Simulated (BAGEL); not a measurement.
**C3H7B (SMILES C=CBC): a chain of runs**

Wanted: the energy (HF/def2-SV(P)), then the energy (NEVPT2(2,2)/def2-SV(P)), then a single-point energy (CASPT2(2,2)/def2-SV(P)) of C3H7B. 

Program for the calculation: BAGEL 1.2.2.

2 further runs of the same task are left out: 2 set aside as unsound or not needed.

## Step 1: The system as given

C3H7B: 11 atoms, total charge 0, spin state singlet. SMILES: `C=CBC`. Geometry: relaxed at PBE0-D4/def2-TZVP. This is one conformer, not always the lowest.

Bond lengths: C1–C2 1.337 Å, C2–B3 1.544 Å, B3–C4 1.560 Å, C1–H5 1.087 Å, C1–H6 1.087 Å, C2–H7 1.091 Å, B3–H8 1.203 Å, C4–H9 1.098 Å, C4–H10 1.090 Å, C4–H11 1.098 Å. Some angles: C1–C2–B3 121.1°, C2–B3–C4 121.9°, C1–C2–H7 117.6°, B3–C2–H7 121.2°, C2–C1–H5 123.0°, C2–C1–H6 120.6°, C2–B3–H8 116.7°, C4–B3–H8 121.5°, B3–C4–H9 109.7°, B3–C4–H10 115.5°.

## Step 2: A single-point energy at HF/def2-SV(P) (density fitting with svp-jkfit) (run 1)

File job.json:

```json
{ "bagel" : [

{
  "title" : "molecule",
  "basis" : "def2-sv_p_.json",
  "df_basis" : "svp-jkfit",
  "angstrom" : "true",
  "geometry" : [
    { "atom" : "C", "xyz" : [   -1.811241,    0.396790,    0.970099 ] },
    { "atom" : "C", "xyz" : [   -0.942841,   -0.124710,    0.097599 ] },
    { "atom" : "B", "xyz" : [    0.556800,    0.239600,    0.148600 ] },
    { "atom" : "C", "xyz" : [    1.587000,   -0.368900,   -0.853000 ] },
    { "atom" : "H", "xyz" : [   -2.871741,    0.158390,    0.964799 ] },
    { "atom" : "H", "xyz" : [   -1.475841,    1.092690,    1.734299 ] },
    { "atom" : "H", "xyz" : [   -1.331141,   -0.818810,   -0.648501 ] },
    { "atom" : "H", "xyz" : [    0.894500,    1.017600,    1.001800 ] },
    { "atom" : "H", "xyz" : [    1.279900,   -0.144300,   -1.882900 ] },
    { "atom" : "H", "xyz" : [    2.618100,   -0.040700,   -0.722200 ] },
    { "atom" : "H", "xyz" : [    1.561700,   -1.464800,   -0.790200 ] }
  ]
},
{
  "title" : "hf"
},
{
  "title" : "print",
  "file" : "orbitals.molden",
  "orbitals" : "true"
}

]}
```

The basis set def2-SV(P) is read from a file made from the Basis Set Exchange's data (not shown).

Run with:

```bash
$ BAGEL_NUM_THREADS=1 BAGEL job.json > job.out
```

Standard output:

```text
* using 1 threads per process

  ===============================================================
  ===============================================================

  *** Geometry ***

  { "atom" : "C", "xyz" : [     -3.422749,      0.749824,      1.833221 ] },
  { "atom" : "C", "xyz" : [     -1.781711,     -0.235668,      0.184435 ] },
  { "atom" : "B", "xyz" : [      1.052200,      0.452778,      0.280813 ] },
  { "atom" : "C", "xyz" : [      2.998995,     -0.697120,     -1.611936 ] },
  { "atom" : "H", "xyz" : [     -5.426804,      0.299314,      1.823206 ] },
  { "atom" : "H", "xyz" : [     -2.788935,      2.064885,      3.277350 ] },
  { "atom" : "H", "xyz" : [     -2.515492,     -1.547327,     -1.225489 ] },
  { "atom" : "H", "xyz" : [      1.690360,      1.922985,      1.893128 ] },
  { "atom" : "H", "xyz" : [      2.418660,     -0.272687,     -3.558165 ] },
  { "atom" : "H", "xyz" : [      4.947492,     -0.076912,     -1.364760 ] },
  { "atom" : "H", "xyz" : [      2.951185,     -2.768071,     -1.493262 ] },

  Number of auxiliary basis functions:      426

  Since a DF basis is specified, we compute 2- and 3-index integrals:
    o Being stored without compression. Storage requirement is 0.017 GB

  Number of basis functions:       70
  Number of electrons      :       30

    * METHOD: MOLECULE                             0.12

  *** RHF ***

  === Nuclear Repulsion ===
    98.7215756191

      * DIIS with orbital gradients will be used.

  === RHF iteration (def2-sv_p_.json) ===
      0       -142.05589636          0.01810480           0.03
      1       -142.19758030          0.00712074           0.02
      2       -142.21719697          0.00167492           0.02
      3       -142.21859490          0.00047784           0.02
      4       -142.21868370          0.00008362           0.02
      5       -142.21868847          0.00001786           0.02
      6       -142.21868867          0.00000618           0.02
      7       -142.21868869          0.00000125           0.02
      8       -142.21868869          0.00000042           0.02
      9       -142.21868869          0.00000018           0.02
     10       -142.21868869          0.00000006           0.02
     11       -142.21868869          0.00000003           0.02
     12       -142.21868869          0.00000001           0.03
    * SCF iteration converged.

    * Permanent dipole moment:
           (    0.295596,     0.076750,     0.012111) a.u.

    * METHOD: HF                                   0.38

    * METHOD: PRINT                                0.01

  ===============================================================
```

Wall time 0.87 s (1 thread of Intel Xeon 6975P-C (Granite Rapids), shared host); peak memory 0.14 GiB.

## Step 3: A single-point energy at NEVPT2(2,2)/def2-SV(P) (density fitting with svp-jkfit) (run 2)

File input.json:

```json
{ "bagel" : [

{
  "title" : "molecule",
  "basis" : "def2-sv_p_.json",
  "df_basis" : "svp-jkfit",
  "angstrom" : true,
  "geometry" : [
    { "atom" : "C", "xyz" : [   -1.811241,    0.396790,    0.970099 ] },
    { "atom" : "C", "xyz" : [   -0.942841,   -0.124710,    0.097599 ] },
    { "atom" : "B", "xyz" : [    0.556800,    0.239600,    0.148600 ] },
    { "atom" : "C", "xyz" : [    1.587000,   -0.368900,   -0.853000 ] },
    { "atom" : "H", "xyz" : [   -2.871741,    0.158390,    0.964799 ] },
    { "atom" : "H", "xyz" : [   -1.475841,    1.092690,    1.734299 ] },
    { "atom" : "H", "xyz" : [   -1.331141,   -0.818810,   -0.648501 ] },
    { "atom" : "H", "xyz" : [    0.894500,    1.017600,    1.001800 ] },
    { "atom" : "H", "xyz" : [    1.279900,   -0.144300,   -1.882900 ] },
    { "atom" : "H", "xyz" : [    2.618100,   -0.040700,   -0.722200 ] },
    { "atom" : "H", "xyz" : [    1.561700,   -1.464800,   -0.790200 ] }
  ]
},
{ "title" : "hf" },
{ "title" : "casscf", "nstate" : 1, "nact" : 2, "nclosed" : 14, "active" : [8, 34], "maxiter" : 200, "natocc" : true },
{ "title" : "nevpt2", "nstate" : 1, "nact" : 2, "nclosed" : 14, "active" : [8, 34], "maxiter" : 200, "natocc" : true, "ncore" : 4 },
{ "title" : "print", "file" : "orbitals.molden", "orbitals" : true }

]}
```

The basis set def2-SV(P) is read from a file made from the Basis Set Exchange's data (not shown).

Run with:

```bash
$ BAGEL_NUM_THREADS=1 BAGEL input.json > input.out
```

Standard output:

```text
* using 1 threads per process

  ===============================================================
  ===============================================================

  *** Geometry ***

  { "atom" : "C", "xyz" : [     -3.422749,      0.749824,      1.833221 ] },
  { "atom" : "C", "xyz" : [     -1.781711,     -0.235668,      0.184435 ] },
  { "atom" : "B", "xyz" : [      1.052200,      0.452778,      0.280813 ] },
[... 7 lines of this table left out ...]
  { "atom" : "H", "xyz" : [      2.951185,     -2.768071,     -1.493262 ] },

  Number of auxiliary basis functions:      426

  Since a DF basis is specified, we compute 2- and 3-index integrals:
    o Being stored without compression. Storage requirement is 0.017 GB

  Number of basis functions:       70
  Number of electrons      :       30

    * METHOD: MOLECULE                             0.12

  *** RHF ***

  === Nuclear Repulsion ===
    98.7215756191

      * DIIS with orbital gradients will be used.

  === RHF iteration (def2-sv_p_.json) ===
      0       -142.05589636          0.01810480           0.03
      1       -142.19758030          0.00712074           0.02
      2       -142.21719697          0.00167492           0.02
[... 9 lines of this table left out ...]
     12       -142.21868869          0.00000001           0.03
    * SCF iteration converged.

    * Permanent dipole moment:
           (    0.295596,     0.076750,     0.012111) a.u.

    * METHOD: HF                                   0.40

  ---------------------------
      CASSCF calculation
  ---------------------------

    ==== Active orbitals : =====
         Orbital 8
         Orbital 34
    ============================

    * nstate   :      1
    * nclosed  :     14
    * nact     :      2
    * nvirt    :     54
  === CASSCF iteration (def2-sv_p_.json) ===

    * Using the second-order algorithm

      0  0      -142.21875086     1.79e-05      0.01

      1  0      -142.21893462     5.00e-05      0.08
[... 19 lines of this table left out ...]
     11  0      -142.22979410     4.91e-09      0.10

    * Second-order optimization converged. *

     guess   0:   closed 1.                   open ..

  === FCI iteration ===

      0  0      -142.21861320     7.58e-02      0.00
      1  0      -142.22979405     1.16e-04      0.00
      2  0 *    -142.22979410     8.69e-16      0.00

     * ci vector, state   0, <S^2> = 0.0000
       2.     0.9972932454
       .2    -0.0735267482

    * METHOD: CASSCF                               1.43

    * freezing 4 orbitals

  === DF-NEVPT2 calculation ===

    * 3-index integral transformation done
    * assembly done

      NEVPT2 correlation energy:   -0.4278088544      0.12

          (+0)     -0.3599041614
          (+0)'    -0.0208475558
          (+1)     -0.0041796640
          (+1)'    -0.0000000000
          (+2)     -0.0001493816
          (-1)     -0.0341791728
          (-1)'     0.0000000000
          (-2)     -0.0085489189

      NEVPT2 total energy:       -142.6576029523

    * METHOD: NEVPT2                               0.18

    * METHOD: PRINT                                0.01

  ===============================================================
```

It took 2.5 s on 1 thread of Intel Xeon 6975P-C (Granite Rapids), shared host; peak memory 0.14 GiB.

## Step 4: A single-point energy at CASPT2(2,2)/def2-SV(P) (density fitting with svp-jkfit) (run 3)

File job.json:

```json
{ "bagel" : [

{
  "title" : "molecule",
  "basis" : "def2-sv_p_.json",
  "df_basis" : "svp-jkfit",
  "angstrom" : true,
  "geometry" : [
    { "atom" : "C", "xyz" : [      -1.811241,       0.396790,       0.970099 ] },
    { "atom" : "C", "xyz" : [      -0.942841,      -0.124710,       0.097599 ] },
    { "atom" : "B", "xyz" : [       0.556800,       0.239600,       0.148600 ] },
    { "atom" : "C", "xyz" : [       1.587000,      -0.368900,      -0.853000 ] },
    { "atom" : "H", "xyz" : [      -2.871741,       0.158390,       0.964799 ] },
    { "atom" : "H", "xyz" : [      -1.475841,       1.092690,       1.734299 ] },
    { "atom" : "H", "xyz" : [      -1.331141,      -0.818810,      -0.648501 ] },
    { "atom" : "H", "xyz" : [       0.894500,       1.017600,       1.001800 ] },
    { "atom" : "H", "xyz" : [       1.279900,      -0.144300,      -1.882900 ] },
    { "atom" : "H", "xyz" : [       2.618100,      -0.040700,      -0.722200 ] },
    { "atom" : "H", "xyz" : [       1.561700,      -1.464800,      -0.790200 ] }
  ]
},

{
  "title" : "hf"
},

{
  "title" : "casscf",
  "nstate" : 1,
  "nact" : 2,
  "nclosed" : 14,
  "active" : [8, 34],
  "maxiter" : 200,
  "natocc" : true
},

{
  "title" : "print",
  "file" : "orbitals.molden",
  "orbitals" : true
},

{
  "title" : "smith",
  "method" : "caspt2",
  "ms" : true,
  "xms" : true,
  "sssr" : true,
  "shift" : 0.2,
  "shift_imag" : true,
  "ncore" : 4
}

]}
```

The basis set def2-SV(P) is read from a file made from the Basis Set Exchange's data (not shown).

Run with:

```bash
$ BAGEL_NUM_THREADS=1 BAGEL job.json > job.out
```

Standard output:

```text
* using 1 threads per process

  ===============================================================
  ===============================================================

  *** Geometry ***

  { "atom" : "C", "xyz" : [     -3.422749,      0.749824,      1.833221 ] },
  { "atom" : "C", "xyz" : [     -1.781711,     -0.235668,      0.184435 ] },
  { "atom" : "B", "xyz" : [      1.052200,      0.452778,      0.280813 ] },
[... 7 lines of this table left out ...]
  { "atom" : "H", "xyz" : [      2.951185,     -2.768071,     -1.493262 ] },

  Number of auxiliary basis functions:      426

  Since a DF basis is specified, we compute 2- and 3-index integrals:
    o Being stored without compression. Storage requirement is 0.017 GB

  Number of basis functions:       70
  Number of electrons      :       30

    * METHOD: MOLECULE                             0.16

  *** RHF ***

  === Nuclear Repulsion ===
    98.7215756191

      * DIIS with orbital gradients will be used.

[... 6 lines left out ...]
    * SCF iteration converged.
[... 1 line left out ...]
    * Permanent dipole moment:
[... 27 lines left out ...]
    * Second-order optimization converged. *
[... 9 lines left out ...]
     * ci vector, state   0, <S^2> = 0.0000
[... 16 lines left out ...]
    * Zeroth order energy : state  0       -1.1867652251
[... 3 lines left out ...]
      -------------------------------------------  CASPT2 iteration  ---------------------------------------------------
       #      aibj      arbs      arbi      airj      risj      airs      arst      rist         Etot      error   time
      ------------------------------------------------------------------------------------------------------------------

       0  -0.35908  -0.01033  -0.03491  -0.00499  -0.00023  -0.01801  -0.00000  -0.00000   -0.4275449  0.0021732   0.06
       1  -0.35950  -0.01043  -0.03512  -0.00515  -0.00025  -0.01860  -0.00000  -0.00000   -0.4290539  0.0003603   0.05
       2  -0.35953  -0.01044  -0.03512  -0.00516  -0.00025  -0.01861  -0.00000  -0.00000   -0.4291113  0.0000642   0.05
       3  -0.35953  -0.01043  -0.03512  -0.00515  -0.00025  -0.01862  -0.00000  -0.00000   -0.4291127  0.0000111   0.06
       4  -0.35953  -0.01043  -0.03512  -0.00515  -0.00025  -0.01862  -0.00000  -0.00000   -0.4291127  0.0000023   0.08
       5  -0.35953  -0.01043  -0.03512  -0.00515  -0.00025  -0.01862  -0.00000  -0.00000   -0.4291127  0.0000004   0.07

      ------------------------------------------------------------------------------------------------------------------

    * CASPT2 energy : state  0     -142.6616129092
        w/o shift correction       -142.6589068307
        reference weight              0.8634062528

    * METHOD: SMITH                                0.52

  ===============================================================
```

Wall time 3.3 s (1 thread of Intel Xeon 6975P-C (Granite Rapids), shared host); peak memory 0.14 GiB.

## Step 5: Results

| quantity | value |
| --- | --- |
| run 1, HF/def2-SV(P): total energy | -142.21869 Eh |
| run 1, HF/def2-SV(P): dipole moment | 0.78 D |
| run 1, HF/def2-SV(P): HOMO energy | -10.49 eV |
| run 1, HF/def2-SV(P): LUMO energy | 2.27 eV |
| run 1, HF/def2-SV(P): HOMO–LUMO gap | 12.76 eV |
| run 2, NEVPT2(2,2)/def2-SV(P): total energy | -142.65760 Eh |
| run 3, CASPT2(2,2)/def2-SV(P): total energy | -142.66161 Eh |
